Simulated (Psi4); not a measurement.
# [SiCl3]+ (SMILES Cl[Si+](Cl)Cl): B3LYP/6-31G(d) (spherical functions)

What is the vertical singlet–triplet gap of [SiCl3]+ at B3LYP/6-31G* (spherical functions)? 

The results are computed with Psi4 1.11.

1 further run of the same task is left out (set aside as unsound or not needed).

## (1) The molecule

[SiCl3]+ has 4 atoms, charge +1, and is taken as a singlet. SMILES: `Cl[Si+](Cl)Cl`. Geometry: relaxed at PBE0-D4/def2-TZVP.

Bond lengths: Cl1–Si2 1.947 Å, Si2–Cl3 1.947 Å, Si2–Cl4 1.947 Å. Angles: Cl1–Si2–Cl3 120.0°, Cl1–Si2–Cl4 120.0°, Cl3–Si2–Cl4 120.0°.

## (2) A single-point energy at B3LYP/6-31G(d) (spherical functions)

File cl3si.xyz:

```xyz
4
Cl3Si
Cl    -1.556000    -0.622300     0.990900
Si     0.000000    -0.000100    -0.000100
Cl     1.772000    -0.669600     0.449500
Cl    -0.216000     1.292000    -1.440300
```

File job.py:

```python
import psi4

psi4.set_memory('1600 MB')
psi4.set_num_threads(1)
psi4.core.set_output_file('psi4.out', False)

with open('cl3si.xyz') as f:
    atoms = ''.join(f.readlines()[2:])
m = psi4.geometry('1 1\n' + atoms + 'symmetry c1')

psi4.set_options({
    'basis': '6-31G*',
    'reference': 'rks',
    'puream': True,
    'e_convergence': 1e-09,
    'd_convergence': 1e-08,
    'scf_type': 'pk',
    'dft_radial_points': 99,
    'dft_spherical_points': 590,
})

energy_value, wavefunction = psi4.energy('b3lyp', return_wfn=True)
psi4.oeprop(wavefunction, 'WIBERG_LOWDIN_INDICES', 'LOWDIN_CHARGES', 'QUADRUPOLE', title='B3LYP')
print(f'b3lyp energy: {energy_value:.10f} Eh')
for k, v in sorted(psi4.core.scalar_variables().items()):
    print(f'{k:45s} {v:18.10f}')
```

Command:

```bash
$ python job.py
```

psi4.out:

```text
[...]
  Running in c1 symmetry.
[...]
  Nuclear repulsion =  330.127150927455659
[...]
  Multiplicity = 1
[...]
  Nalpha       = 32
  Nbeta        = 32
[...]
    Number of basis functions: 72
[...]
   @RKS iter   1: -1669.83857149573714    6.12559e-01   3.01910e-03 DIIS/ADIIS
[...]
   @RKS iter   8: -1669.86645257816417   -7.04858e-12   4.60130e-09 DIIS
[...]
    Orbital Energies [Eh]
    ---------------------
    Doubly Occupied:
       1A   -101.787969     2A   -101.787967     3A   -101.787946
       4A    -66.501954     5A     -9.722152     6A     -9.722150
       7A     -9.722087     8A     -7.483453     9A     -7.483451
      10A     -7.483425    11A     -7.476732    12A     -7.476713
      13A     -7.476711    14A     -7.475048    15A     -7.475048
      16A     -7.475044    17A     -5.654008    18A     -4.015320
      19A     -4.010905    20A     -4.010905    21A     -1.130138
      22A     -1.089715    23A     -1.089712    24A     -0.774372
      25A     -0.679210    26A     -0.679208    27A     -0.631478
      28A     -0.595328    29A     -0.595327    30A     -0.583491
      31A     -0.583489    32A     -0.560485
[...]
  @RKS Final Energy: -1669.86645257816417
   => Energetics <=
    Nuclear Repulsion Energy =            330.1271509274556593
    One-Electron Energy =               -2949.5255047417799688
    Two-Electron Energy =                1034.5317373143595887
    DFT Exchange-Correlation Energy =     -84.9998360781994364
    Empirical Dispersion Energy =           0.0000000000000000
    VV10 Nonlocal Energy =                  0.0000000000000000
    Total Energy =                      -1669.8664525781641714
[...]
 Multipole Moments:
 ------------------------------------------------------------------------------------
     Multipole            Electronic (a.u.)      Nuclear  (a.u.)        Total (a.u.)
 ------------------------------------------------------------------------------------
 L = 1.  Multiply by 2.5417464519 to convert [e a0] to [Debye]
 Dipole X            :          0.0000160            0.0000000            0.0000160
 Dipole Y            :         -0.0000847           -0.0000794           -0.0001640
 Dipole Z            :         -0.0000970           -0.0000794           -0.0001764
 Magnitude           :                                                    0.0002414
 L = 2.  Multiply by 1.3450342976 to convert [e a0^2] to [Debye ang]
 Quadrupole XX       :       -370.0362304          340.4374379          -29.5987925
 Quadrupole XY       :         29.9172861          -30.1904063           -0.2731202
[...]
```

Standard output:

```text
b3lyp energy: -1669.8664525782 Eh
CURRENT ENERGY                                  -1669.8664525782
CURRENT REFERENCE ENERGY                        -1669.8664525782
DD SOLVATION ENERGY                                 0.0000000000
DFT FUNCTIONAL TOTAL ENERGY                     -1669.8664525782
DFT TOTAL ENERGY                                -1669.8664525782
DFT VV10 ENERGY                                     0.0000000000
DFT XC ENERGY                                     -84.9998360782
GRID ELECTRONS ALPHA                               32.0000000088
GRID ELECTRONS BETA                                32.0000000088
GRID ELECTRONS TOTAL                               64.0000000176
NUCLEAR REPULSION ENERGY                          330.1271509275
ONE-ELECTRON ENERGY                             -2949.5255047418
PCM POLARIZATION ENERGY                             0.0000000000
PE ENERGY                                           0.0000000000
SCF ITERATION ENERGY                            -1669.8664525782
SCF ITERATIONS                                      8.0000000000
SCF TOTAL ENERGY                                -1669.8664525782
TWO-ELECTRON ENERGY                              1034.5317373144
XC GRID RADIAL POINTS                              99.0000000000
XC GRID SPHERICAL POINTS                          590.0000000000
XC GRID TOTAL POINTS                           216924.0000000000
```

Run time: 10 s. Hardware: 1 thread of AMD EPYC 7R43 (Zen 3), shared host; peak memory 0.6 GiB.

## (3) The triplet: energy and forces at UB3LYP/6-31G(d) (spherical functions)

File cl3si.in:

```
memory 1.6 GB

molecule mol {
  1 3
  Cl    -1.556000    -0.622300     0.990900
  Si     0.000000    -0.000100    -0.000100
  Cl     1.772000    -0.669600     0.449500
  Cl    -0.216000     1.292000    -1.440300
  units angstrom
  symmetry c1
}

set basis 6-31G*
set reference uks
set puream true
set e_convergence 1e-09
set d_convergence 1e-08
set scf_type pk
set dft_radial_points 99
set dft_spherical_points 590
set maxiter 200

e, wfn = gradient('b3lyp', return_wfn=True)
oeprop(wfn, 'WIBERG_LOWDIN_INDICES', 'DIPOLE', 'QUADRUPOLE', title='B3LYP')
```

Command:

```bash
$ psi4 cl3si.in cl3si.out -n 1
```

cl3si.out, shortened:

```text
[...]
  Running in c1 symmetry.
[...]
  Nuclear repulsion =  330.127150927455659
[...]
  Multiplicity = 3
[...]
  Nalpha       = 33
  Nbeta        = 31
[...]
    Number of basis functions: 72
[...]
   @UKS iter   1: -1669.66478094694617    7.86349e-01   1.67083e-03 ADIIS/DIIS
[...]
   @UKS iter  14: -1669.67344265448810   -9.09495e-13   2.51973e-09 DIIS
[...]
   @S^2 Observed:                2.006847391E+00
[...]
  @UKS Final Energy: -1669.67344265448810
   => Energetics <=
    Nuclear Repulsion Energy =            330.1271509274556593
    One-Electron Energy =               -2949.3660676782315022
    Two-Electron Energy =                1034.5520555347172831
    DFT Exchange-Correlation Energy =     -84.9865814384296385
    Empirical Dispersion Energy =           0.0000000000000000
    VV10 Nonlocal Energy =                  0.0000000000000000
    Total Energy =                      -1669.6734426544880989
[...]
  -Total Gradient:
     Atom            X                  Y                   Z
    ------   -----------------  -----------------  -----------------
       1        0.037550509023     0.014982937789    -0.023948930352
       2        0.000013046922     0.000113066595     0.000100625261
       3       -0.042771043944     0.016119445418    -0.010876391607
       4        0.005208969601    -0.031215718781     0.034724790935
[...]
 Multipole Moments:
 ------------------------------------------------------------------------------------
     Multipole            Electronic (a.u.)      Nuclear  (a.u.)        Total (a.u.)
 ------------------------------------------------------------------------------------
 L = 1.  Multiply by 2.5417464519 to convert [e a0] to [Debye]
 Dipole X            :          0.0000764            0.0000000            0.0000764
 Dipole Y            :          0.0007208           -0.0000794            0.0006414
 Dipole Z            :          0.0006584           -0.0000794            0.0005790
 Magnitude           :                                                    0.0008674
 L = 2.  Multiply by 1.3450342976 to convert [e a0^2] to [Debye ang]
 Quadrupole XX       :       -367.6288601          340.4374379          -27.1914221
 Quadrupole XY       :         29.4938707          -30.1904063           -0.6965355
[...]
```

It took 27 s on 1 thread of AMD EPYC 7R43 (Zen 3), shared host; peak memory 0.6 GiB.

## (4) Results

At B3LYP/6-31G* (spherical functions):

```
                                        quantity           value
                           singlet: total energy  -1669.86645 Eh
                            singlet: HOMO energy       -15.25 eV
                            singlet: LUMO energy        -8.70 eV
                          singlet: HOMO–LUMO gap         6.55 eV
                           triplet: total energy  -1669.67344 Eh
     triplet: HOMO energy (highest over α and β)       -10.02 eV
                                   triplet: ⟨S²⟩           2.007
               triplet: largest force on an atom      2.416 eV/Å
vertical energy of the triplet above the singlet        5.252 eV
```

**Reading.** At this shape the triplet lies 5.25 eV (121 kcal/mol) above the singlet.
